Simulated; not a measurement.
# SrBiO3: the cost of one run

Program: an electronic-structure code. Level of theory: DFT PBE, scalar-relativistic, plane waves, PAW. These are calculated values, not measurements.

2 further runs of the same task are left out: 2 set aside as unsound or not needed.

**1. Starting point**

It takes space group P2_1/c (No. 14, monoclinic). Conventional cell: a = 6.004 Å, b = 6.190 Å, c = 10.471 Å, α = 90.00°, β = 124.91°, γ = 90.00°. Sr (site symmetry 1) is surrounded by 6 O at 2.51 to 2.84 Å. Bi (site symmetry -1) is surrounded by 6 O at 2.33 to 2.35 Å. Bi (site symmetry -1) is surrounded by 6 O at 2.16 to 2.17 Å. Around O (site symmetry 1) lie 2 Bi at 2.16 to 2.35 Å and 2 Sr at 2.51 to 2.61 Å. O (site symmetry 1) has 2 Bi at 2.16 to 2.33 Å and 2 Sr at 2.54 to 2.84 Å as nearest neighbours. O (site symmetry 1) is surrounded by 2 Bi at 2.17 to 2.35 Å and 2 Sr at 2.54 to 2.81 Å.

As a file:

```
Sr Bi O
1.0
     6.00394    0.00000    0.00064
     0.00000    6.19024    0.00000
    -5.99359    0.00000    8.58602
Sr Bi O
4 4 12
Direct
  0.73650 0.44984 0.75097
  0.26350 0.94984 0.74903
  0.26350 0.55016 0.24903
  0.73650 0.05016 0.25097
  0.00000 0.00000 0.00000
  0.00000 0.50000 0.50000
  0.50000 0.00000 0.50000
  0.50000 0.50000 0.00000
  0.15395 0.54499 0.76170
  0.84605 0.04499 0.73830
  0.84605 0.45501 0.23830
  0.15395 0.95501 0.26170
  0.73390 0.80621 0.44563
  0.26610 0.30621 0.05437
  0.26610 0.19379 0.55437
  0.73390 0.69379 0.94563
  0.62816 0.28570 0.43905
  0.37184 0.78570 0.06095
  0.37184 0.71430 0.56095
  0.62816 0.21430 0.93905
```

It is the result of an earlier relaxation at this level (volume 15.96 Å³/atom; gap on the mesh: 0.42 eV).

**2. Level of theory: r2SCAN**

input.yaml reads:

```yaml
crystal:
  lattice:
    - [6.0039359481, 0.0, 0.0006439901]
    - [0.0, 6.1902425425, 0.0]
    - [-5.9935906203, 0.0, 8.5860211269]
  atoms:
    - { symbol: Sr, position: [0.7364962204, 0.449835259, 0.7509656388] }
    - { symbol: Sr, position: [0.2635037796, 0.949835259, 0.7490343612] }
    - { symbol: Sr, position: [0.2635037796, 0.550164741, 0.2490343612] }
    - { symbol: Sr, position: [0.7364962204, 0.050164741, 0.2509656388] }
    - { symbol: Bi, position: [0.0, 0.0, 0.0] }
    - { symbol: Bi, position: [0.0, 0.5, 0.5] }
    - { symbol: Bi, position: [0.5, 0.0, 0.5] }
    - { symbol: Bi, position: [0.5, 0.5, 0.0] }
    - { symbol: O, position: [0.153952703, 0.5449941469, 0.7616999018] }
    - { symbol: O, position: [0.846047297, 0.0449941469, 0.7383000982] }
    - { symbol: O, position: [0.846047297, 0.4550058531, 0.2383000982] }
    - { symbol: O, position: [0.153952703, 0.9550058531, 0.2616999018] }
    - { symbol: O, position: [0.7339039776, 0.8062131485, 0.4456340181] }
    - { symbol: O, position: [0.2660960224, 0.3062131485, 0.0543659819] }
    - { symbol: O, position: [0.2660960224, 0.1937868515, 0.5543659819] }
    - { symbol: O, position: [0.7339039776, 0.6937868515, 0.9456340181] }
    - { symbol: O, position: [0.6281593079, 0.2857039036, 0.4390529386] }
    - { symbol: O, position: [0.3718406921, 0.7857039036, 0.0609470614] }
    - { symbol: O, position: [0.3718406921, 0.7142960964, 0.5609470614] }
    - { symbol: O, position: [0.6281593079, 0.2142960964, 0.9390529386] }
basis:
  ecutwfc: 500
kpoints:
  mp_grid: { grid: [8, 6, 4] }
  band_path:
    path:
      - [0.0, 0.0, 0.0]
      - [0.0, 0.5, 0.0]
      - [0.0, 0.5, 0.5]
      - [0.0, 0.0, 0.5]
      - [0.0, 0.0, 0.0]
      - [-0.5, 0.0, 0.5]
      - [-0.5, 0.5, 0.5]
      - [0.0, 0.5, 0.0]
      - [-0.5, 0.5, 0.0]
      - [-0.5, 0.0, 0.0]
      - [0.0, 0.0, 0.0]
    npoints: 10
hamiltonian:
  xc: r2scan
scf:
  occupations: { method: gaussian, width: 0.02 }
  n_extra_bands: 50
output:
  forces: true
  stress: true
  eigenvalues: true
  populations: true
  dos: { projected: true, de: 0.02, nscf_kmesh: { grid: [12, 9, 6] } }
  bader: false
  write_density: true
  write_potential: true
  elf: true
  volumetric_format: npy
```

Started as:

```sh
dft run input.yaml --threads 8 --pin off --max-ram 22528MiB --backend cpu --events-out ev --progress --plain --runs-dir out
```

**Question.** How long does this run take on 8 threads of Intel Xeon 6975P-C (Granite Rapids), shared host, and how much memory does it need?

About 98 s, with a peak of 7.1 GiB.
